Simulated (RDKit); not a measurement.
# SiP2NH7 (SMILES N[SiH](P)P) at 3 levels

We compute a comparison of 3 runs (MMFF94, UFF, extended Hückel) of SiP2NH7. 

The calculation is run with RDKit 2026.09.1.

## (1) The structure to begin with

The species is SiP2NH7 (11 atoms), meant as a singlet with charge 0. As SMILES, `N[SiH](P)P`. Geometry: relaxed at GFN2-xTB. This is one conformer, not always the lowest.

Bond lengths: N1–Si2 1.729 Å, Si2–P3 2.252 Å, Si2–P4 2.252 Å, N1–H5 1.008 Å, N1–H6 1.008 Å, Si2–H7 1.477 Å, P3–H8 1.382 Å, P3–H9 1.382 Å, P4–H10 1.382 Å, P4–H11 1.382 Å. Some angles: N1–Si2–P3 109.6°, N1–Si2–P4 109.6°, P3–Si2–P4 111.6°, N1–Si2–H7 114.7°, P3–Si2–H7 105.6°, P4–Si2–H7 105.6°, Si2–N1–H5 119.9°, Si2–N1–H6 119.9°, Si2–P3–H8 93.7°, Si2–P3–H9 95.5°.

## (2) The energy at MMFF94 (run 1)

Contents of mol.sdf:

```

     RDKit          3D

 11 10  0  0  0  0  0  0  0  0999 V2000
   -0.7886    1.1601    0.1292 N   0  0  0  0  0  0  0  0  0  0  0  0
    0.6092    0.1428    0.0800 Si  0  0  0  0  0  4  0  0  0  0  0  0
    0.4606   -1.4216    1.6932 P   0  0  0  0  0  0  0  0  0  0  0  0
    0.7956   -0.7872   -1.9627 P   0  0  0  0  0  0  0  0  0  0  0  0
   -0.9552    1.8201   -0.6138 H   0  0  0  0  0  0  0  0  0  0  0  0
   -1.1067    1.5345    1.0098 H   0  0  0  0  0  0  0  0  0  0  0  0
    1.8896    0.8395    0.3175 H   0  0  0  0  0  0  0  0  0  0  0  0
   -0.0418   -0.5370    2.6279 H   0  0  0  0  0  0  0  0  0  0  0  0
   -0.8030   -1.8563    1.3407 H   0  0  0  0  0  0  0  0  0  0  0  0
   -0.4991   -1.2696   -2.0016 H   0  0  0  0  0  0  0  0  0  0  0  0
    0.4393    0.3748   -2.6201 H   0  0  0  0  0  0  0  0  0  0  0  0
  2  1  1  0
  3  2  1  0
  4  2  1  0
  5  1  1  0
  6  1  1  0
  7  2  1  0
  8  3  1  0
  9  3  1  0
 10  4  1  0
 11  4  1  0
M  END
$$$$
```

Contents of run.py:

```python
# MMFF94 energy with RDKit
import json
import numpy as np
from rdkit import Chem
from rdkit.Chem import AllChem

mol = Chem.MolFromMolFile("mol.sdf", removeHs=False)
symbols = [a.GetSymbol() for a in mol.GetAtoms()]
start = mol.GetConformer().GetPositions().copy()

props = AllChem.MMFFGetMoleculeProperties(mol, mmffVariant="MMFF94")
ff = AllChem.MMFFGetMoleculeForceField(mol, props)
e = ff.CalcEnergy()
g = np.array(ff.CalcGrad()).reshape(-1, 3)
print(f"MMFF94 energy {e:.5f} kcal/mol, gradient norm {np.linalg.norm(g):.4f} kcal/mol/angstrom")
print("atom  type  charge   gradient")
for i, a in enumerate(symbols):
    print(f"{a:<2}{i + 1:<3} {props.GetMMFFAtomType(i):4d} {props.GetMMFFPartialCharge(i):8.4f}  " + " ".join(f"{c:9.4f}" for c in g[i]))
names = ["Bond", "Angle", "StretchBend", "Oop", "Torsion", "VdW", "Ele"]
terms = []
for name in names:
    for other in names:
        getattr(props, f"SetMMFF{other}Term")(other == name)
    terms.append(AllChem.MMFFGetMoleculeForceField(mol, props).CalcEnergy())
    print(f"{name:<12} {terms[-1]:11.5f} kcal/mol")
json.dump(dict(symbols=symbols, start=start.tolist(), energy=e, gradient=g.tolist(), charges_other=[props.GetMMFFPartialCharge(i) for i in range(len(symbols))], atom_types=[str(props.GetMMFFAtomType(i)) for i in range(len(symbols))], energy_term_names=names, energy_terms=terms), open("results.json", "w"))
```

Launch:

```console
$ python run.py
```

Standard output:

```text
MMFF94 energy -64.26155 kcal/mol, gradient norm 64.5149 kcal/mol/angstrom
atom  type  charge   gradient
N 1      8  -1.0670   -16.4686   36.4528    4.3583
Si2     19   1.0190    16.6398  -10.1358   -0.3501
P 3     26  -0.4280   -10.7130   -7.5852   16.9273
P 4     26  -0.4280    -6.8254   -1.3309  -20.0720
H 5     23   0.3600    -9.1098   -3.6859    5.9336
H 6     23   0.3600    -8.0216   -0.9080   -7.7555
H 7      5  -0.2000     4.9032   -7.0707   -0.8083
H 8     71   0.0960     3.0655   -8.0916  -12.6816
H 9     71   0.0960    12.7078    6.6558    4.6821
H 10    71   0.0960    12.9802    7.5608    0.2249
H 11    71   0.0960     0.8419  -11.8614    9.5414
Bond             1.56508 kcal/mol
Angle            2.93536 kcal/mol
StretchBend      0.34986 kcal/mol
Oop              0.00000 kcal/mol
Torsion          0.61400 kcal/mol
VdW             -0.22031 kcal/mol
Ele            -69.50554 kcal/mol
```

Run time: 0.16 s. Hardware: 1 thread of Intel Xeon Platinum 8488C (Sapphire Rapids), shared host.

## (3) The energy at UFF (run 2)

Contents of mol.xyz:

```xyz
11

N     -0.788570     1.160090     0.129240
Si     0.609210     0.142780     0.080050
P      0.460630    -1.421650     1.693160
P      0.795590    -0.787150    -1.962730
H     -0.955240     1.820120    -0.613810
H     -1.106670     1.534450     1.009760
H      1.889620     0.839540     0.317520
H     -0.041820    -0.537040     2.627870
H     -0.802970    -1.856280     1.340660
H     -0.499100    -1.269610    -2.001620
H      0.439310     0.374750    -2.620080
```

Contents of job.py:

```python
# UFF energy with RDKit
import json
import numpy as np
from rdkit import Chem
from rdkit.Chem import AllChem
from rdkit.Chem import rdDetermineBonds

molecule = Chem.MolFromXYZFile("mol.xyz")
rdDetermineBonds.DetermineBonds(molecule, charge=0)
print("perceived SMILES:", Chem.MolToSmiles(Chem.RemoveHs(molecule)))
symbols = [a.GetSymbol() for a in molecule.GetAtoms()]
start = molecule.GetConformer().GetPositions().copy()

ff = AllChem.UFFGetMoleculeForceField(molecule)
e = ff.CalcEnergy()
g = np.array(ff.CalcGrad()).reshape(-1, 3)
print(f"UFF energy {e:.5f} kcal/mol, gradient norm {np.linalg.norm(g):.4f} kcal/mol/angstrom")
json.dump(dict(symbols=symbols, start=start.tolist(), energy=e, gradient=g.tolist()), open("results.json", "w"))
```

Launch:

```console
$ python job.py
```

Standard output:

```text
perceived SMILES: N[SiH](P)P
UFF energy 13.60033 kcal/mol, gradient norm 134.2630 kcal/mol/angstrom
```

Run time: 0.16 s. Hardware: 1 thread of Intel Xeon Platinum 8488C (Sapphire Rapids), shared host.

## (4) Energy and one-electron properties at extended Hückel (run 3)

mol.xyz is that of step 3.

Contents of run.py:

```python
import json
import numpy as np
from rdkit import Chem
from rdkit.Chem import AllChem
from rdkit.Chem import rdDetermineBonds
from rdkit.Chem import rdEHTTools

molecule = Chem.MolFromXYZFile("mol.xyz")
symbols = [a.GetSymbol() for a in molecule.GetAtoms()]
start = molecule.GetConformer().GetPositions().copy()

ok, res = rdEHTTools.RunMol(molecule, keepOverlapAndHamiltonianMatrices=True)
if not ok:
    raise RuntimeError("the extended Hueckel run failed")
eps = np.array(res.GetOrbitalEnergies())
nel = res.numElectrons
homo = (nel + 1) // 2 - 1
print(f"{res.numOrbitals} orbitals, {nel} valence electrons, sum of one-electron energies {res.totalEnergy:.4f} eV")
for i in range(max(0, homo - 8), min(len(eps), homo + 6)):
    print(f"{i + 1:4d} {eps[i]:10.4f} eV", "(HOMO)" if i == homo else "(LUMO)" if i == homo + 1 else "")
q = np.array(res.GetAtomicCharges())
print("Mulliken charges:", " ".join(f"{a}{i + 1}={c:+.3f}" for i, (a, c) in enumerate(zip(symbols, q))))
op = res.GetReducedOverlapPopulationMatrix()
pairs = [(k, i, op[i * (i + 1) // 2 + k]) for i in range(len(symbols)) for k in range(i) if abs(op[i * (i + 1) // 2 + k]) > 0.1]
print("reduced overlap populations above 0.1")
for k, i, p in pairs:
    print(f"  {symbols[k]}{k + 1}-{symbols[i]}{i + 1} {p:7.3f}")
json.dump(dict(symbols=symbols, start=start.tolist(), energy=res.totalEnergy * 23.060548, homo=eps[homo], lumo=eps[homo + 1] if homo + 1 < len(eps) else None, orbital_energies=eps.round(4).tolist(), charges_mulliken=q.tolist(), bond_orders=[[k + 1, i + 1, round(p, 4)] for k, i, p in pairs], nel=nel), open("results.json", "w"))
```

Launch:

```console
$ python run.py
```

Standard output:

```text
23 orbitals, 26 valence electrons, sum of one-electron energies -459.6839 eV
   5   -17.7309 eV
   6   -17.1693 eV
   7   -16.5863 eV
   8   -16.0531 eV
   9   -15.0157 eV
  10   -14.7046 eV
  11   -13.8950 eV
  12   -13.7717 eV
  13   -13.1597 eV (HOMO)
  14     0.4869 eV (LUMO)
  15     2.4969 eV
  16     4.2933 eV
  17     5.6567 eV
  18     7.5442 eV
Mulliken charges: N1=-0.976 Si2=+1.308 P3=-0.454 P4=-0.454 H5=+0.238 H6=+0.238 H7=-0.272 H8=+0.091 H9=+0.095 H10=+0.095 H11=+0.091
reduced overlap populations above 0.1
  N1-Si2   0.578
  Si2-P3   0.783
  Si2-P4   0.782
  N1-H5   0.730
  N1-H6   0.730
  Si2-H7   0.708
  P3-H8   0.787
  P3-H9   0.790
  P4-H10   0.790
  P4-H11   0.787
```

Run time: 0.16 s. Hardware: 1 thread of Intel Xeon Platinum 8488C (Sapphire Rapids), shared host.

Atomic charges (e):

```
atom  Mulliken
  N1    -0.976
 Si2    +1.308
  P3    -0.454
  P4    -0.454
  H5    +0.238
  H6    +0.238
  H7    -0.272
  H8    +0.091
  H9    +0.095
 H10    +0.095
 H11    +0.091
```

## (5) The series

```
run            level        task  energy (Eh)  largest force (eV/Å)  wall time
  1           MMFF94      energy    -0.102407                 1.745     0.16 s
  2              UFF      energy     0.021674                 2.629     0.16 s
  3  extended Hückel  properties   -16.893070                     –     0.16 s
```

## (6) Summary of results

```
                      quantity         value
run 3: sum of orbital energies  -16.89307 Eh
            run 3: HOMO energy     -13.16 eV
            run 3: LUMO energy       0.49 eV
          run 3: HOMO–LUMO gap      13.65 eV
```

**Reading.** Force-field and semi-empirical energies have zeros of their own, so their totals don't compare. All runs together took 0.48 s, the longest 0.16 s.
